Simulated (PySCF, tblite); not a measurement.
# C₅H₁₆GaNO: geometry, infrared bands and NMR shifts

Wanted: the infrared bands and NMR shifts of C₅H₁₆GaNO (`CCO[CH2][Ga@H-]([NH3+])[CH2]C`), by calculation.

Computed with tblite 0.8.0 and PySCF 2.14.0, with density-fitted response routines of our own, on a single molecule in the gas phase. Atoms count from 0, in the outputs and in this text.

## (1) The starting structure

24 atoms, charge 0, multiplicity 1; geometry from: force field or distance geometry start.

Bonds of the start (Å): C0–C1 1.54, C1–O2 1.40, O2–C3 1.42, C3–Ga4 2.00, Ga4–N5 1.90, Ga4–C6 2.01, C6–C7 1.52, C0–H8 1.11, C0–H9 1.12, C0–H10 1.11, C1–H11 1.12, C1–H12 1.09, C3–H13 1.12, C3–H14 1.10, Ga4–H15 1.61, N5–H16 1.05, N5–H17 1.05, N5–H18 1.04, C6–H19 1.10, C6–H20 1.12, C7–H21 1.12, C7–H22 1.11, C7–H23 1.11.

## (2) Optimising the geometry with GFN2-xTB

What the job is given:

```
{"job": {"kind": "relax", "xc": "GFN2-xTB", "basis": "xTB"}, "charge": 0, "multiplicity": 1}
C      3.960800    -0.746200     0.509700
C      2.657600    -0.947600    -0.277700
O      1.708600    -0.024100     0.177500
C      0.502700    -0.203400    -0.555200
Ga    -0.846800     1.106100     0.112000
N     -1.363700     0.658200     1.886700
C     -2.455800     1.065400    -1.092800
C     -3.127500    -0.294500    -1.039800
H      4.723300    -1.475200     0.172100
H      3.765000    -0.893600     1.600400
H      4.331700     0.284100     0.341600
H      2.310700    -1.998900    -0.090100
H      2.877500    -0.809700    -1.340900
H      0.087300    -1.227300    -0.376000
H      0.648000    -0.017300    -1.631800
H     -0.207800     2.585300     0.097400
H     -0.600800     0.936400     2.557900
H     -1.522800    -0.375600     1.963000
H     -2.237800     1.166000     2.149400
H     -2.130000     1.287700    -2.121800
H     -3.171900     1.852000    -0.750200
H     -4.021800    -0.293000    -1.710200
H     -2.425500    -1.080200    -1.374900
H     -3.472700    -0.534800    -0.010200
```

Command:

```bash
OMP_NUM_THREADS=1 python probes_run.py task.json out
```

The driver reads the jobs from task.json and runs them one after another.

**Question.** This job is followed by: GFN2-xTB harmonic vibrations, gas phase; GIAO PBE0/pcSseg-1 NMR shielding, non-relativistic, gas phase. Predict these results of the whole session: strongest single infrared mode (GFN2-xTB); zero-point energy (GFN2-xTB); 13C shifts against TMS (PBE0/pcSseg-1); 1H shifts against TMS (PBE0/pcSseg-1, means over atoms taken as alike); 17O shifts against H2O (PBE0/pcSseg-1); 15N shifts against NH3 (PBE0/pcSseg-1); shieldings of Ga (PBE0/pcSseg-1); surface potential, least and greatest.

**Answer**, as computed:

```
                                                              quantity                                                           value
                             strongest single infrared mode (GFN2-xTB)                                           1626 cm⁻¹, 528 km/mol
                                          zero-point energy (GFN2-xTB)                                                  124.8 kcal/mol
                                13C shifts against TMS (PBE0/pcSseg-1)                                 76.1, 66.6, 18.5, 15.5, 9.6 ppm
1H shifts against TMS (PBE0/pcSseg-1, means over atoms taken as alike)  4.58, 3.69, 3.51, 3.47, 3.34, 2.24, 1.25, 1.22, 0.59, 0.47 ppm
                                17O shifts against H2O (PBE0/pcSseg-1)                                                        39.6 ppm
                                15N shifts against NH3 (PBE0/pcSseg-1)                                                        24.4 ppm
                                      shieldings of Ga (PBE0/pcSseg-1)                                                  Ga4 1438.4 ppm
                                 surface potential, least and greatest                                              -1.38 V and 2.09 V
```

The optimisation took 176 steps and gained 0.923 eV; among the close pairs (by a distance rule), Ga4–N5 changed most, from 1.902 to 2.176 Å. All 66 modes are real, so the xTB geometry is a minimum. The strongest single mode, at 1626 cm⁻¹, moves mainly H15. Unscaled tight-binding wavenumbers are off by several per cent, some by more. Its intensities can rank the bands wrongly. The most deshielded carbon is C1 (sp3 CH2 bonded to O), at 76.1 ppm: deshielded by the electronegative neighbour. At PBE0/pcSseg-1: The largest span, 215 ppm, is at Ga4, where the paramagnetic term is -1200 ppm. Spin-orbit coupling is left out, which matters for shieldings and couplings at and beside the heavy atoms.

Wall-clock times with 24 atoms in the input: PBE0/pcSseg-1 NMR shielding in PySCF, 69 s, on one thread of Arm Neoverse V1. The times give a sense of scale. The hosts were shared with other jobs, which can slow a run.
